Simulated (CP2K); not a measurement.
# KOH (SMILES [OH][K]), step by step

Wanted: a geometry optimisation (GFN1-xTB), then the harmonic vibrations of KOH. 

The calculation is run with CP2K 2026.2.

7 further runs of the same task are left out: 4 that didn't finish, 3 set aside as unsound or not needed.

## 1. The structure to begin with

KOH has 3 atoms, charge 0, and is taken as a singlet. As SMILES, `[OH][K]`. The shape is that of a PBE0-D4/def2-TZVP optimisation. The run starts from this shape.

Bond lengths: O1–K2 2.210 Å, O1–H3 0.955 Å. Angles: K2–O1–H3 180.0°.

## 2. A geometry optimisation at GFN1-xTB (run 1)

molecule.pdb

```
HETATM    1 O    MOL A   1      -0.369   0.047  -0.197  1.00  0.00           O
HETATM    2 K    MOL A   1       1.560  -0.316   0.819  1.00  0.00           K
HETATM    3 H    MOL A   1      -1.202   0.204  -0.636  1.00  0.00           H
END
```

gas.inp

```
&GLOBAL
  PROJECT gas
  RUN_TYPE GEO_OPT
  PRINT_LEVEL LOW
&END GLOBAL

&FORCE_EVAL
  METHOD QUICKSTEP
  &DFT
    &QS
      METHOD XTB
      EPS_DEFAULT 1.0E-10
      &XTB
        GFN_TYPE 1
        CHECK_ATOMIC_CHARGES F
      &END XTB
    &END QS
    &POISSON
      PERIODIC NONE
      POISSON_SOLVER ANALYTIC
    &END POISSON
    &SCF
      SCF_GUESS ATOMIC
      EPS_SCF 1.0E-07
      MAX_SCF 80
      &DIAGONALIZATION
        ALGORITHM STANDARD
      &END DIAGONALIZATION
      &MIXING
        METHOD BROYDEN_MIXING
        ALPHA 0.2
        NBUFFER 8
      &END MIXING
    &END SCF
    &PRINT
      &MOMENTS
        PERIODIC F
        REFERENCE COM
        MAX_MOMENT 1
      &END MOMENTS
      &MULLIKEN OFF
      &END MULLIKEN
      &HIRSHFELD OFF
      &END HIRSHFELD
    &END PRINT
  &END DFT
  &SUBSYS
    &CELL
      ABC 10.8 8.5 9.5
      PERIODIC NONE
    &END CELL
    &TOPOLOGY
      COORD_FILE_NAME molecule.pdb
      COORD_FILE_FORMAT PDB
      CONN_FILE_FORMAT OFF
      &CENTER_COORDINATES
      &END CENTER_COORDINATES
    &END TOPOLOGY
  &END SUBSYS
&END FORCE_EVAL

&MOTION
  &GEO_OPT
    OPTIMIZER LBFGS
    MAX_ITER 100
    MAX_FORCE 1.0E-04
    RMS_FORCE 6.7E-05
  &END GEO_OPT
  &PRINT
    &TRAJECTORY
      &EACH
        GEO_OPT 1
      &END EACH
    &END TRAJECTORY
    &FORCES ON
      &EACH
        GEO_OPT 1
      &END EACH
    &END FORCES
    &RESTART OFF
    &END RESTART
    &RESTART_HISTORY OFF
    &END RESTART_HISTORY
  &END PRINT
&END MOTION
```

The run is started by

```
$ OMP_NUM_THREADS=1 cp2k.psmp -i gas.inp > gas.out 2>&1
```

The log of the run:

```text
CP2K| version string:                                       CP2K version 2026.2
[...]
 GLOBAL| Method name                                                        CP2K
[...]
 GLOBAL| Run type                                                        GEO_OPT
[...]
                             - Atoms:                                          3
[...]
                             - Spherical basis functions:                     10
[...]
 Number of electrons:                                                          8
[...]
     1 NoMix/Diag. 0.20E+00    0.0     1.76423316        -5.4150407863 -5.42E+00
[...]
  *** SCF run converged in    35 steps ***
[...]
 ENERGY| Total FORCE_EVAL ( QS ) energy [hartree]             -5.544276429091963
[...]
 OPT| Step number                                                              1
[...]
 OPT| Total energy [hartree]                                       -5.5445110776
[...]
 OPT| Step number                                                              4
[...]
 OPT| Total energy [hartree]                                       -5.5448099090
[...]
 OPT| Step number                                                              5
[...]
 OPT| Total energy [hartree]                                       -5.5448101115
[...]
 ***                    GEOMETRY OPTIMIZATION COMPLETED                      ***
[...]
    16 Broy./Diag. 0.20E+00    0.0     2.4898E-09        -5.5448100622  5.88E-09
  *** SCF run converged in    16 steps ***
[...]
 TB_DIPOLE| Moment [Debye]          4.08340170      -0.76851573       2.15082421
 TB_DIPOLE| Derivative [a.u.]       0.00000000       0.00000000       0.00000000
 ENERGY| Total FORCE_EVAL ( QS ) energy [hartree]             -5.544810062208114
[...]
```

Run time: 0.52 s. Hardware: 1 thread of Arm Neoverse V1, shared host.

The path in brief:

| step | energy from the first frame kept (eV) | largest force (eV/Å) |
| --- | --- | --- |
| 1 | 0.0000 | 0.2674 |
| 2 | -0.0053 | 0.1623 |
| 3 | -0.0081 | 0.0263 |
| 4 | -0.0081 | 0.0021 |
| 5 | -0.0081 | 0.0001 |
| 6 | -0.0081 | 0.0001 |

After the run. Bond lengths: O1–K2 2.142 Å, O1–H3 0.967 Å. Angles: K2–O1–H3 180.0°.

## 3. Vibrational wavenumbers at GFN1-xTB (run 2)

job.py

```python
import numpy as np
from ase import Atoms
from ase.calculators.cp2k import CP2K
from ase.vibrations import Vibrations
from ase.thermochemistry import IdealGasThermo

atoms = Atoms(['O', 'K', 'H'],
              positions=[(4.875508, 4.348649, 4.473805),
                         (6.744655, 3.996818, 5.458380),
                         (4.031837, 4.507533, 4.029315)])
atoms.set_cell([10.7, 8.5, 9.4])
atoms.center()
cp2k_input = """
&FORCE_EVAL
  METHOD QS
  &DFT
    CHARGE 0
    MULTIPLICITY 1
    &QS
      METHOD XTB
      EPS_DEFAULT 1.0E-10
      &XTB
        GFN_TYPE 1
        CHECK_ATOMIC_CHARGES F
      &END XTB
    &END QS
    &POISSON
      PERIODIC NONE
      POISSON_SOLVER ANALYTIC
    &END POISSON
    &SCF
      SCF_GUESS ATOMIC
      EPS_SCF 1.0E-08
      MAX_SCF 80
      &DIAGONALIZATION
        ALGORITHM STANDARD
      &END DIAGONALIZATION
      &MIXING
        METHOD BROYDEN_MIXING
        ALPHA 0.2
        NBUFFER 8
      &END MIXING
    &END SCF
    &PRINT
      &MOMENTS
        PERIODIC F
        REFERENCE COM
        MAX_MOMENT 1
      &END MOMENTS
      &MULLIKEN OFF
      &END MULLIKEN
      &HIRSHFELD OFF
      &END HIRSHFELD
    &END PRINT
  &END DFT
  &SUBSYS
  &END SUBSYS
&END FORCE_EVAL
"""
calculator = CP2K(command="cp2k.psmp -s", label="qs", inp=cp2k_input, basis_set=None, basis_set_file=None, potential_file=None, pseudo_potential=None, xc=None, cutoff=None, max_scf=None, charge=None, uks=False,
            force_eval_method=None, print_level="LOW", poisson_solver=None, stress_tensor=False)
atoms.calc = calculator
energy = atoms.get_potential_energy()
print(f"energy {energy:.6f} eV")
vib = Vibrations(atoms, delta=0.01)
vib.run()
vib.summary()
modes = vib.get_energies()[-4:]
thermo = IdealGasThermo(vib_energies=modes, potentialenergy=energy, atoms=atoms, geometry="linear", symmetrynumber=1, spin=0, ignore_imag_modes=True)
thermo.get_gibbs_energy(temperature=500, pressure=101325.0)
```

The run is started by

```
$ OMP_NUM_THREADS=1 python job.py
```

The log of the run:

```text
energy -150.881955 eV
---------------------
  #    meV     cm^-1
---------------------
  0    0.7i      5.4i
  1    0.0i      0.0i
  2    0.0i      0.0i
  3    0.0       0.0
  4    0.3       2.7
  5   44.2     356.3
  6   53.2     429.1
  7   53.5     431.4
  8  448.3    3615.4
---------------------
Zero-point energy: 0.300 eV
Enthalpy components at T = 500.00 K:
===============================
Enthalpy components at T = 500.00 K:
===============================
E_pot               -150.882 eV
E_ZPE                  0.300 eV
Cv_trans (0->T)        0.065 eV
Cv_rot (0->T)          0.043 eV
Cv_vib (0->T)          0.068 eV
-------------------------------
U                   -150.406 eV
===============================
(C_v -> C_p)           0.043 eV
-------------------------------
H                   -150.363 eV
===============================

Entropy components at T = 500.00 K and P = 101325.0 Pa:
=================================================
{"":15s}{"S":13s}     {"T*S:13s}
S_trans (1 bar)    0.0017601 eV/K        0.880 eV
S_rot              0.0006971 eV/K        0.349 eV
S_elec             0.0000000 eV/K        0.000 eV
S_vib              0.0002339 eV/K        0.117 eV
S (1 bar -> P)    -0.0000011 eV/K       -0.001 eV
-------------------------------------------------
S                  0.0026900 eV/K        1.345 eV
=================================================

Free energy components at T = 500.00 K and P = 101325.0 Pa:
=======================
    H       -150.363 eV
 -T*S         -1.345 eV
-----------------------
    G       -151.708 eV
=======================
```

qs.out, shortened:

```text
CP2K| version string:                                       CP2K version 2026.2
[...]
 GLOBAL| Method name                                                        CP2K
[...]
 GLOBAL| Run type                                                   ENERGY_FORCE
[...]
 *** WARNING in qs_kind_types.F:2330 :: Information provided in the input ***
 *** file regarding BASIS for KIND <O> will be ignored!                   ***
 *** WARNING in qs_kind_types.F:2330 :: Information provided in the input ***
 *** file regarding BASIS for KIND <K> will be ignored!                   ***
 *** WARNING in qs_kind_types.F:2330 :: Information provided in the input ***
 *** file regarding BASIS for KIND <H> will be ignored!                   ***
[...]
  *** SCF run converged in    16 steps ***
[...]
     1 NoMix/Diag. 0.20E+00    0.0     0.04141294        -5.5440034635 -5.54E+00
[...]
    16 Broy./Diag. 0.20E+00    0.0     2.5028E-09        -5.5448021654 -6.79E-09
  *** SCF run converged in    16 steps ***
[...]
 TB_DIPOLE| Moment [Debye]          4.05375489      -0.7
```

Wall time 2 s (1 thread of Arm Neoverse V1, shared host).

## 4. Results

| quantity | value |
| --- | --- |
| run 1, GFN1-xTB: total energy at the end | -5.54481 Eh |
| run 1, GFN1-xTB: dipole moment (from atomic charges alone) | 4.68 D |
| run 1, GFN1-xTB: dispersion energy | -0.72 kJ/mol |
| run 2, GFN1-xTB: lowest harmonic wavenumber | 356 cm⁻¹ |
| run 2, GFN1-xTB: highest harmonic wavenumber | 3615 cm⁻¹ |
| run 2, GFN1-xTB: zero-point energy | 28.9 kJ/mol |
| run 2, GFN1-xTB: ideal-gas entropy at 500 K (symmetry number 1 as used) | 62.0 cal/(mol K) |

**Reading.** The dipole (run 1, GFN1-xTB) comes from point charges on the atoms alone, without atomic dipoles, so it is partial. The optimisation (run 1, GFN1-xTB) took 5 steps and changed the energy by -0.015 eV. All 4 modes (run 2, GFN1-xTB) are real, so the shape is a minimum at this level.
